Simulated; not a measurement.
# AlGa3Sb4: a trial structure relaxed, part 2 of 3

The task: take a trial cell of AlGa3Sb4 to zero force and stress.

DFT PBE, scalar-relativistic, plane waves, PAW. Earlier steps stand in the parts before.

## 3. A loose first relaxation

Input file input.yaml:

```yaml
crystal:
  lattice:
    - [5.76548576, 0.0, 0.0]
    - [0.0, 5.76548576, 0.0]
    - [0.0, 0.0, 5.76548576]
  atoms:
    - { symbol: Al, position: [0.0, 0.0, 0.0] }
    - { symbol: Ga, position: [0.5, 0.0, 0.5] }
    - { symbol: Ga, position: [0.5, 0.5, 0.0] }
    - { symbol: Ga, position: [0.0, 0.5, 0.5] }
    - { symbol: Sb, position: [0.75, 0.25, 0.25] }
    - { symbol: Sb, position: [0.75, 0.75, 0.75] }
    - { symbol: Sb, position: [0.25, 0.25, 0.75] }
    - { symbol: Sb, position: [0.25, 0.75, 0.25] }
basis:
  ecutwfc: 420
kpoints:
  mp_grid: { grid: [4, 4, 4] }
hamiltonian:
  xc: pbe
scf:
  occupations: { method: gaussian, width: 0.1 }
  lower_state_search: "off"
output:
  forces: true
  stress: true
  eigenvalues: true
relax:
  adjacent_minimum: "off"
  f_tol: 0.04
  max_steps: 70
  cell: { stress_tol: 0.4 }
```

Run with:

```
dft run input.yaml --threads 1 --pin off --max-ram 2560MiB --backend cpu --events-out ev --progress --plain --runs-dir out
```

Output:

```text
Warning: RAYON_NUM_THREADS=1 ignored (pool sized by the plan → 1); use --threads N
Engine: dft, x86_64-unknown-linux-gnu
Pseudopotentials: kind: paw
Pseudopotential: Al, paw, valence charge 3, recommended cutoff 420 eV (normal), Al.paw
Pseudopotential: Ga, paw, valence charge 13, recommended cutoff 420 eV (normal), Ga.paw
Pseudopotential: Sb, paw, valence charge 15, recommended cutoff 420 eV (normal), Sb.paw
Functional definition: PBE
  parameter kappa = 0.804
  parameter beta = 0.06672455060314922
  exchange = pbe_x(kappa = kappa, mu = beta*pi^2/3)
  correlation = pbe_c(beta = beta)
Crystal: 8 atoms, lattice volume = 191.650 Å³
Basis set: ecut = 420 eV, 3743 PW (Γ), exchange–correlation on 80×80×80 points (8 copies of the dense FFT grid, shifted against one another)
Bands: 62, of which v1, the nominal top of the filled ones, is band 51 counted from 1 (50 counted from 0)
Symmetry: 24 space group operations
Space group: P-43m (ITA 215), of the structure as read, at distance tolerance 5.8e-5 Å
k-points: 10 of 64 (time reversal used)
Non-local potential: Al, projectors of the file, l = 0: 2, l = 1: 2, l = 2: 1
Non-local potential: Ga, projectors of the file, l = 0: 2, l = 1: 2, l = 2: 3, l = 3: 1
Non-local potential: Sb, projectors of the file, l = 0: 2, l = 1: 2, l = 2: 2, l = 3: 2
PAW form: soft (Blöchl's): semilocal exchange-correlation on the pseudo side does not see the compensation charge
PAW one-centre angular grid: Al, 110 points (default); XC on 64 Gauss nodes
PAW one-centre angular grid: Ga, 590 points (default); XC on 64 Gauss nodes
PAW one-centre angular grid: Sb, 590 points (default); XC on 64 Gauss nodes
Initial density: superposition of atomic densities (neutral atoms: chi_scale 0, normalization atom), corrected by the library's trained network
Initial wavefunctions: pseudopotential atomic-orbital guess
Functional: x = pbe(κ = 0.804, μ = 0.2195149727645171), c = pbe(β = 0.06672455060314922)
SCF iter   1: F=—  HF=-37823.660676 eV  |F-HF|=—  |Δ(HF+E_count)|=         —  Δρ=1.26e-3  dr2=2.80e-3  ethr=1.77e-3  ⟨swp⟩=8.8  Hψ=2618  notcnv=0
preconditioner: auto → Resta (q_TF=auto, 2.456 Å⁻¹)  ε∞=3.4  [insulator: Δε(μ)=0.596 eV  Ē_g=13.614 eV  σ=0.100 eV  W_gap=1.00  n_scr=56 (ndim 8)  ℏωp=21.1 eV  f_vac=0.027  D(μ)=0.00/eV (n_scr^D=0)  ε∞_Penn≈3.4]
SCF iter   2: F=—  HF=-37823.652461 eV  |F-HF|=—  |Δ(HF+E_count)|=   8.21e-3  Δρ=8.53e-4  dr2=1.70e-3  ethr=2.75e-6  ⟨swp⟩=2.0  Hψ=1230  notcnv=0
SCF iter   3: F=—  HF=-37823.652234 eV  |F-HF|=—  |Δ(HF+E_count)|=   2.28e-4  Δρ=4.43e-4  dr2=6.05e-4  ethr=1.66e-6  ⟨swp⟩=2.6  Hψ=1086  notcnv=0
SCF iter   4: F=—  HF=-37823.652501 eV  |F-HF|=—  |Δ(HF+E_count)|=   2.67e-4  Δρ=2.42e-4  dr2=1.06e-4  ethr=5.93e-7  ⟨swp⟩=2.0  Hψ=1083  notcnv=0
SCF iter   5: F=—  HF=-37823.652471 eV  |F-HF|=—  |Δ(HF+E_count)|=   2.92e-5  Δρ=1.37e-4  dr2=2.94e-5  ethr=1.04e-7  ⟨swp⟩=2.0  Hψ=1083  notcnv=0
SCF iter   6: F=—  HF=-37823.652463 eV  |F-HF|=—  |Δ(HF+E_count)|=   8.30e-6  Δρ=2.69e-5  dr2=1.24e-6  ethr=2.88e-8  ⟨swp⟩=2.0  Hψ=1080  notcnv=0
SCF iter   7: F=-37823.652464 eV  HF=-37823.652464 eV  |F-HF|=1.43e-8  |Δ(HF+E_count)|=   1.27e-6  Δρ=5.70e-6  dr2=4.80e-8  ethr=9.80e-11  ⟨swp⟩=8.5  Hψ=3027  notcnv=0
SCF 1 converged in 7 iterations: F = -37823.652464 eV  dr2 = 4.80e-8
relax step   1: F+E_penalty+E_count = -37823.65246437 eV  Δ(F+E_penalty+E_count) = +0.000e0 eV  max|allowed force component| = 3.136e-2 eV/Å  Δτ_max = 0.0000 Å  P = +17.595 GPa  Ω = 191.650 Å³  (7 SCF iters, dr2 threshold 1.00e-7 eV, accepted)
Crystal: 8 atoms, lattice volume = 221.053 Å³
Basis set: ecut = 420 eV, 4385 PW (Γ), exchange–correlation on 80×80×80 points (8 copies of the dense FFT grid, shifted against one another)
Initial density: handed on by an earlier stage of this run
Initial wavefunctions: those handed on with the density
iter 1 solved again at ethr=8.00e-5 eV; its pass at ethr=3.10e-3 eV (dr2=8.16e-2 eV) is discarded
SCF iter   1: F=—  HF=-37825.537816 eV  |F-HF|=—  |Δ(HF+E_count)|=         —  Δρ=5.28e-3  dr2=8.15e-2  ethr=8.00e-5  ⟨swp⟩=1.0  Hψ=3545  notcnv=0
preconditioner: auto → Resta (q_TF=auto, 2.398 Å⁻¹)  ε∞=3.3  [insulator: Δε(μ)=0.540 eV  Ē_g=13.044 eV  σ=0.100 eV  W_gap=1.00  n_scr=56 (ndim 8)  ℏωp=19.7 eV  f_vac=0.086  D(μ)=0.00/eV (n_scr^D=0)  ε∞_Penn≈3.3]
SCF iter   2: F=—  HF=-37825.536261 eV  |F-HF|=—  |Δ(HF+E_count)|=   1.56e-3  Δρ=3.17e-3  dr2=3.04e-2  ethr=7.99e-5  ⟨swp⟩=1.5  Hψ=628  notcnv=0
SCF iter   3: F=—  HF=-37825.543114 eV  |F-HF|=—  |Δ(HF+E_count)|=   6.85e-3  Δρ=6.10e-4  dr2=1.48e-3  ethr=2.99e-5  ⟨swp⟩=2.0  Hψ=780  notcnv=0
SCF iter   4: F=—  HF=-37825.544812 eV  |F-HF|=—  |Δ(HF+E_count)|=   1.70e-3  Δρ=1.97e-4  dr2=1.23e-4  ethr=1.45e-6  ⟨swp⟩=2.0  Hψ=783  notcnv=0
SCF iter   5: F=—  HF=-37825.544978 eV  |F-HF|=—  |Δ(HF+E_count)|=   1.66e-4  Δρ=5.65e-5  dr2=6.70e-6  ethr=1.21e-7  ⟨swp⟩=2.0  Hψ=1108  notcnv=0
SCF iter   6: F=-37825.544995 eV  HF=-37825.544995 eV  |F-HF|=3.59e-7  |Δ(HF+E_count)|=   1.68e-5  Δρ=1.15e-5  dr2=2.49e-7  ethr=7.84e-10  ⟨swp⟩=9.4  Hψ=3134  notcnv=0
SCF 2 converged in 6 iterations: F = -37825.544995 eV  dr2 = 2.49e-7
relax step   2: F+E_penalty+E_count = -37825.54499497 eV  Δ(F+E_penalty+E_count) = -1.893e0 eV  max|allowed force component| = 7.343e-3 eV/Å  Δτ_max = 0.0035 Å  P = +4.613 GPa  Ω = 221.053 Å³  energy of the carried Pulay correction = -7.545e-3 eV  (6 SCF iters, dr2 threshold 8.00e-7 eV, accepted)
Crystal: 8 atoms, lattice volume = 233.778 Å³
Basis set: ecut = 420 eV, 4553 PW (Γ), exchange–correlation on 80×80×80 points (8 copies of the dense FFT grid, shifted against one another)
iter 1 solved again at ethr=1.05e-5 eV; its pass at ethr=3.10e-3 eV (dr2=1.07e-2 eV) is discarded
SCF iter   1: F=—  HF=-37825.767073 eV  |F-HF|=—  |Δ(HF+E_count)|=         —  Δρ=1.84e-3  dr2=1.05e-2  ethr=1.05e-5  ⟨swp⟩=2.0  Hψ=3467  notcnv=0
preconditioner: auto → Resta (q_TF=auto, 2.376 Å⁻¹)  ε∞=3.2  [insulator: Δε(μ)=0.234 eV  Ē_g=12.827 eV  σ=0.100 eV  W_gap=0.89  n_scr=56 (ndim 8)  ℏωp=19.1 eV  f_vac=0.077  D(μ)=0.15/eV (n_scr^D=0)  ε∞_Penn≈3.2]
SCF iter   2: F=—  HF=-37825.766780 eV  |F-HF|=—  |Δ(HF+E_count)|=   2.93e-4  Δρ=1.13e-3  dr2=4.23e-3  ethr=1.03e-5  ⟨swp⟩=1.0  Hψ=620  notcnv=0
SCF iter   3: F=—  HF=-37825.767487 eV  |F-HF|=—  |Δ(HF+E_count)|=   7.07e-4  Δρ=1.99e-4  dr2=1.41e-4  ethr=4.15e-6  ⟨swp⟩=2.0  Hψ=780  notcnv=0
SCF iter   4: F=—  HF=-37825.767646 eV  |F-HF|=—  |Δ(HF+E_count)|=   1.59e-4  Δρ=1.24e-4  dr2=3.01e-5  ethr=1.39e-7  ⟨swp⟩=2.6  Hψ=1144  notcnv=0
SCF iter   5: F=—  HF=-37825.767647 eV  |F-HF|=—  |Δ(HF+E_count)|=   8.13e-7  Δρ=4.79e-5  dr2=6.57e-6  ethr=2.95e-8  ⟨swp⟩=3.0  Hψ=1041  notcnv=0
SCF iter   6: F=-37825.767657 eV  HF=-37825.767655 eV  |F-HF|=1.24e-6  |Δ(HF+E_count)|=   8.62e-6  Δρ=1.50e-5  dr2=5.78e-7  ethr=7.84e-10  ⟨swp⟩=6.9  Hψ=3366  notcnv=0
SCF 3 converged in 6 iterations: F = -37825.767657 eV  dr2 = 5.78e-7
relax step   3: F+E_penalty+E_count = -37825.76765670 eV  Δ(F+E_penalty+E_count) = -2.227e-1 eV  max|allowed force component| = 1.034e-3 eV/Å  Δτ_max = 0.0018 Å  P = +1.232 GPa  Ω = 233.778 Å³  energy of the carried Pulay correction = -1.049e-2 eV  (6 SCF iters, dr2 threshold 8.00e-7 eV, accepted)
Crystal: 8 atoms, lattice volume = 238.788 Å³
Basis set: ecut = 420 eV, 4697 PW (Γ), exchange–correlation on 80×80×80 points (8 copies of the dense FFT grid, shifted against one another)
iter 1 solved again at ethr=1.51e-6 eV; its pass at ethr=3.10e-3 eV (dr2=1.54e-3 eV) is discarded
SCF iter   1: F=—  HF=-37825.788110 eV  |F-HF|=—  |Δ(HF+E_count)|=         —  Δρ=7.04e-4  dr2=1.49e-3  ethr=1.51e-6  ⟨swp⟩=2.5  Hψ=3368  notcnv=0
preconditioner: auto → Kerker (q_TF=auto, 2.368 Å⁻¹)  [metal: Δε(μ)=0.094 eV  Ē_g=12.756 eV  σ=0.100 eV  W_gap=0.46  n_scr=56 (ndim 8)  ℏωp=18.9 eV  f_vac=0.073  D(μ)=0.46/eV (n_scr^D=0)]
SCF iter   2: F=—  HF=-37825.788073 eV  |F-HF|=—  |Δ(HF+E_count)|=   3.77e-5  Δρ=4.79e-4  dr2=8.06e-4  ethr=1.46e-6  ⟨swp⟩=1.0  Hψ=620  notcnv=0
SCF iter   3: F=—  HF=-37825.788142 eV  |F-HF|=—  |Δ(HF+E_count)|=   6.93e-5  Δρ=1.19e-4  dr2=7.53e-5  ethr=7.91e-7  ⟨swp⟩=2.0  Hψ=725  notcnv=0
SCF iter   4: F=—  HF=-37825.788170 eV  |F-HF|=—  |Δ(HF+E_count)|=   2.85e-5  Δρ=8.60e-5  dr2=1.90e-5  ethr=7.38e-8  ⟨swp⟩=2.0  Hψ=931  notcnv=0
SCF iter   5: F=—  HF=-37825.788182 eV  |F-HF|=—  |Δ(HF+E_count)|=   1.12e-5  Δρ=3.04e-5  dr2=2.99e-6  ethr=1.86e-8  ⟨swp⟩=2.0  Hψ=931  notcnv=0
SCF iter   6: F=-37825.788186 eV  HF=-37825.788186 eV  |F-HF|=3.81e-7  |Δ(HF+E_count)|=   4.55e-6  Δρ=8.90e-6  dr2=1.95e-7  ethr=7.84e-10  ⟨swp⟩=8.4  Hψ=3059  notcnv=0
SCF 4 converged in 6 iterations: F = -37825.788186 eV  dr2 = 1.95e-7
relax step   4: F+E_penalty+E_count = -37825.78818649 eV  Δ(F+E_penalty+E_count) = -2.053e-2 eV  max|allowed force component| = 2.232e-4 eV/Å  Δτ_max = 0.0005 Å  P = +0.176 GPa  Ω = 238.788 Å³  energy of the carried Pulay correction = -1.160e-2 eV  (6 SCF iters, dr2 threshold 8.00e-7 eV, accepted)
Basis set: ecut = 420 eV, 4697 PW (Γ), exchange–correlation on 90×90×90 points (8 copies of the dense FFT grid, shifted against one another)
Initial wavefunctions: pseudopotential atomic-orbital guess (no wavefunctions were taken with the density)
iter 1 solved again at ethr=9.09e-7 eV; its pass at ethr=3.10e-3 eV (dr2=9.27e-4 eV) is discarded
SCF iter   1: F=—  HF=-37825.743154 eV  |F-HF|=—  |Δ(HF+E_count)|=         —  Δρ=1.28e-3  dr2=1.45e-4  ethr=9.09e-7  ⟨swp⟩=3.0  Hψ=3834  notcnv=0
preconditioner: auto → Kerker (q_TF=auto, 2.368 Å⁻¹)  [metal: Δε(μ)=0.095 eV  Ē_g=12.764 eV  σ=0.100 eV  W_gap=0.46  n_scr=56 (ndim 8)  ℏωp=18.9 eV  f_vac=0.068  D(μ)=0.46/eV (n_scr^D=0)]
SCF iter   2: F=—  HF=-37825.790279 eV  |F-HF|=—  |Δ(HF+E_count)|=   4.71e-2  Δρ=6.49e-4  dr2=2.64e-5  ethr=1.43e-7  ⟨swp⟩=2.2  Hψ=932  notcnv=0
SCF iter   3: F=—  HF=-37825.806134 eV  |F-HF|=—  |Δ(HF+E_count)|=   1.59e-2  Δρ=1.55e-4  dr2=3.40e-6  ethr=2.59e-8  ⟨swp⟩=2.0  Hψ=931  notcnv=0
SCF iter   4: F=—  HF=-37825.806984 eV  |F-HF|=—  |Δ(HF+E_count)|=   8.50e-4  Δρ=4.06e-5  dr2=1.42e-6  ethr=3.33e-9  ⟨swp⟩=2.0  Hψ=930  notcnv=0
SCF iter   5: F=—  HF=-37825.807030 eV  |F-HF|=—  |Δ(HF+E_count)|=   4.57e-5  Δρ=1.80e-5  dr2=7.13e-7  ethr=1.39e-9  ⟨swp⟩=2.1  Hψ=708  notcnv=0
SCF iter   6: F=—  HF=-37825.807038 eV  |F-HF|=—  |Δ(HF+E_count)|=   8.14e-6  Δρ=6.63e-6  dr2=2.33e-7  ethr=6.99e-10  ⟨swp⟩=2.5  Hψ=822  notcnv=0
SCF iter   7: F=—  HF=-37825.807039 eV  |F-HF|=—  |Δ(HF+E_count)|=   4.96e-7  Δρ=1.21e-6  dr2=6.62e-9  ethr=2.28e-10  ⟨swp⟩=2.0  Hψ=781  notcnv=0
SCF iter   8: F=-37825.807039 eV  HF=-37825.807039 eV  |F-HF|=7.28e-12  |Δ(HF+E_count)|=   1.40e-8  Δρ=2.16e-7  dr2=1.49e-10  ethr=5.02e-12  ⟨swp⟩=6.0  Hψ=2205  notcnv=0
SCF 5 converged in 8 iterations: F = -37825.807039 eV  dr2 = 1.49e-10
relax step   5: F+E_penalty+E_count = -37825.80703855 eV  Δ(F+E_penalty+E_count) = -1.885e-2 eV  max|allowed force component| = 6.458e-4 eV/Å  Δτ_max = 0.0000 Å  P = +0.298 GPa  Ω = 238.788 Å³  stress off target by 2.98e-1 GPa  SCF on the basis re-selected at this cell (its energy is not comparable with the rows above)  (8 SCF iters)
basis re-selected at this cell: Δ(F+E_penalty+E_count) = -1.885e-2 eV, ΔP = +0.122 GPa vs the last step (what re-selecting the basis moved, of the pressure what is left beyond the Pulay correction that the steps carried, after the strain that the cell walked since its last selection, with what the two solves' SCF thresholds leave and, on support functions, any second-order correction that the steps lacked; it is no measure of the basis error at this ecutwfc). The dense FFT grid was sized anew with the basis: this SCF ran on 45×45×45 points, the steps before it on 40×40×40, so part of this shift can come from that change (see relax.cell in the input reference). This SCF's stress stands 2.98e-1 GPa from its target on what of the cell is left free (relax.cell.stress_tol is 4.00e-1 GPa) and its largest allowed force component is 6.46e-4 eV/Å (relax.f_tol is 4.00e-2 eV/Å): within both
SCF converged after 8 iterations
Free energy (F): -37825.807039 eV
Harris-Foulkes:  -37825.807039 eV  (|F-HF|=7.28e-12)
Internal energy: -37825.804724 eV  (E = F + TS)
E sigma→0 (E₀):  -37825.805881 eV
Entropy (-TS):   -0.002315 eV (-0.289 meV/atom)
Fermi energy:    6.924379 eV
--- Per-component energies (eV) ---
  E_band       = -1038.046124
  E_kinetic    = 1195.457151
  E_local      = -14271.417720  (includes V_loc(G=0)·N_el)
  E_nonlocal   = 2735.530334
  E_hartree    = 6554.557675
  E_xc         = -797.788332
  E_vxc        = -584.001882  (∫ρ·V_xc dr)
  E_paw        = -24739.248095  (= ΣΔE_a)
  E_vpaw       = -3222.727827  (= ΣTr[D̂ρ^β])
  E_aug_tail   = -0.000379  (compensation charges beyond the density's cutoff)
  E_ewald      = -8502.895359
  E_smearing   = -0.002315  (= −TS)
  E_closure    = 0.000000  (closes the sum)
  Σ components = -37825.807039   (vs F -37825.807039, Δ=0.00e0)
--- Forces (eV/Å), atoms counted from 1 ---
  atom   1  Al    -0.00000000    -0.00000000     0.00000000
  atom   2  Ga     0.00000000    -0.00000000     0.00000000
  atom   3  Ga    -0.00000000     0.00000000    -0.00000000
  atom   4  Ga     0.00000000     0.00000000    -0.00000000
  atom   5  Sb    -0.00064578     0.00064578     0.00064578
  atom   6  Sb    -0.00064578    -0.00064578    -0.00064578
  atom   7  Sb     0.00064578     0.00064578    -0.00064578
  atom   8  Sb     0.00064578    -0.00064578     0.00064578
  max |Σ_I F_I| component: 5.55e-17 eV/Å
--- Stress (GPa, compression-positive) ---
        0.298165      -0.000000       0.000000
       -0.000000       0.298165       0.000000
        0.000000       0.000000       0.298165
  P = ⅓ Tr σ = 0.2982 GPa (2.982 kbar)
--- Band table (eV; the first three rows and the last of 10) ---
  k-point 0: bands = ["-21.7182", "-21.7182", "-21.7149", "-21.7149", "-21.7149", "-21.7112", "-21.7112", "-21.7112", "-21.7006", "-21.6947", "-21.6947", "-21.6947", "-21.6902", "-21.6902", "-21.6902", "-21.6895", "-21.6895", "-21.6865", "-21.6865", "-21.6865", "-8.0336", "-8.0336", "-8.0336", "-7.9991", "-7.9991", "-7.9991", "-7.9848", "-7.9848", "-7.9848", "-7.9740", "-7.9703", "-7.9703", "-7.9624", "-7.9624", "-7.9616", "-4.1849", "-1.9944", "-1.9944", "-1.9944", "0.3131", "0.3131", "1.0004", "4.4986", "4.4986", "4.4986", "4.5112", "4.5112", "4.5112", "6.8470", "6.8470", "6.8470", "6.9403", "7.7543", "7.7543", "8.1799", "8.1799", "8.1799", "8.3797", "9.7217", "9.7217", "9.7217", "12.7797"]
  k-point 1: bands = ["-21.7177", "-21.7172", "-21.7153", "-21.7144", "-21.7144", "-21.7122", "-21.7116", "-21.7116", "-21.6998", "-21.6955", "-21.6947", "-21.6947", "-21.6901", "-21.6898", "-21.6898", "-21.6896", "-21.6890", "-21.6869", "-21.6869", "-21.6869", "-8.0316", "-8.0316", "-8.0310", "-8.0028", "-7.9984", "-7.9984", "-7.9880", "-7.9880", "-7.9853", "-7.9724", "-7.9698", "-7.9687", "-7.9637", "-7.9627", "-7.9623", "-3.9872", "-2.5700", "-1.9775", "-1.9775", "0.3741", "0.7137", "1.5105", "4.0812", "4.1038", "4.2233", "4.2233", "4.7224", "4.7224", "4.9486", "6.2500", "6.2500", "7.8438", "8.5232", "8.7069", "8.7561", "9.0755", "9.0755", "9.2126", "9.4087", "10.5905", "10.5905", "13.4948"]
  k-point 2: bands = ["-21.7166", "-21.7163", "-21.7154", "-21.7141", "-21.7138", "-21.7138", "-21.7121", "-21.7121", "-21.6982", "-21.6972", "-21.6948", "-21.6948", "-21.6899", "-21.6898", "-21.6894", "-21.6894", "-21.6881", "-21.6879", "-21.6874", "-21.6874", "-8.0293", "-8.0293", "-8.0275", "-8.0073", "-7.9962", "-7.9962", "-7.9929", "-7.9929", "-7.9857", "-7.9703", "-7.9687", "-7.9663", "-7.9661", "-7.9645", "-7.9624", "-3.4751", "-3.3479", "-1.9602", "-1.9602", "0.4406", "0.8717", "2.8391", "3.3031", "3.7395", "3.7738", "3.9936", "3.9936", "5.3154", "5.3154", "5.3803", "5.3803", "8.1439", "8.3384", "9.5575", "9.5797", "10.4680", "10.8289", "11.0031", "11.0031", "11.2656", "11.2656", "11.5061"]
  k-point 9: bands = ["-21.7150", "-21.7150", "-21.7150", "-21.7149", "-21.7149", "-21.7149", "-21.7125", "-21.7125", "-21.6976", "-21.6962", "-21.6962", "-21.6962", "-21.6897", "-21.6897", "-21.6887", "-21.6887", "-21.6887", "-21.6873", "-21.6873", "-21.6873", "-8.0306", "-8.0192", "-8.0192", "-8.0192", "-7.9974", "-7.9974", "-7.9974", "-7.9953", "-7.9953", "-7.9655", "-7.9655", "-7.9655", "-7.9642", "-7.9642", "-7.9642", "-2.7590", "-2.7590", "-2.7590", "-2.5580", "0.7703", "0.7703", "0.7703", "1.3441", "5.7811", "5.7811", "5.7811", "5.8236", "5.8236", "5.8537", "5.8537", "5.8537", "7.2119", "7.2119", "7.2119", "8.0311", "10.4429", "10.4429", "10.6092", "10.6092", "10.6092", "10.6942", "10.6942"]
--- Relaxed structure (4 steps of the walk, 4 accepted, 1 SCFs on fresh bases) ---
  F+E_penalty+E_count = -37825.80703855 eV   max|allowed force component| = 6.458e-4 eV/Å   (the final SCF, on the basis selected at the relaxed cell)
  cell:  # Å, volume = 238.7879 Å³
    - [6.203985645709798, 4.49383653690355e-34, 3.9481563859938335e-33]
    - [-1.4123486258839727e-33, 6.203985645709798, -5.777789833161705e-34]
    - [4.204947045245465e-33, 4.4938365369035515e-34, 6.203985645709798]
  atoms:
    - { symbol: Al, position: [-1.410378350087232e-20, -3.878540462740448e-20, -9.402522333915907e-21] }
    - { symbol: Ga, position: [0.5, -3.8785404627402985e-20, 0.5] }
    - { symbol: Ga, position: [0.5, 0.5, -9.402522333916355e-21] }
    - { symbol: Ga, position: [-1.410378350087703e-20, 0.5, 0.5] }
    - { symbol: Sb, position: [0.7498797107333705, 0.25012028926662944, 0.25012028926662944] }
    - { symbol: Sb, position: [0.7498797107333705, 0.7498797107333705, 0.7498797107333705] }
    - { symbol: Sb, position: [0.25012028926662944, 0.25012028926662944, 0.7498797107333705] }
    - { symbol: Sb, position: [0.25012028926662944, 0.7498797107333705, 0.25012028926662944] }
```

Wall time 83 s (1 thread of Intel Xeon Platinum 8259CL at 2.50GHz (Skylake/Cascade Lake), shared host); peak memory 0.55 GiB.

The steps of the relaxation:

```csv
step,energy from step 1 (eV/cell),largest force component (eV/Å),pressure (GPa),volume (Å³)
1,0.0000,0.0314,17.59,191.65
2,-1.8925,0.0073,4.61,221.05
3,-2.1152,0.0010,1.23,233.78
4,-2.1357,0.0002,0.18,238.79
5,-2.1546,0.0006,0.30,238.79
```

Step 1 is the start. Step 5 repeats the geometry before it on a plane-wave basis chosen anew for that cell, so its energy need not be comparable with the rows above.

|  | before | after | change |
| --- | --- | --- | --- |
| a (Å) | 5.765 | 6.204 | +7.6 % |
| b (Å) | 5.765 | 6.204 | +7.6 % |
| c (Å) | 5.765 | 6.204 | +7.6 % |
| volume (Å³/atom) | 23.96 | 29.85 | +24.6 % |
| shortest distance (Å) | 2.497 | 2.686 | +7.6 % |
| space group (0.01 Å) | P-43m | P-43m | same |

Forces and stress were held to the start's 24 operations: a distortion of lower symmetry was not tested.

[end of part 2 of 3]
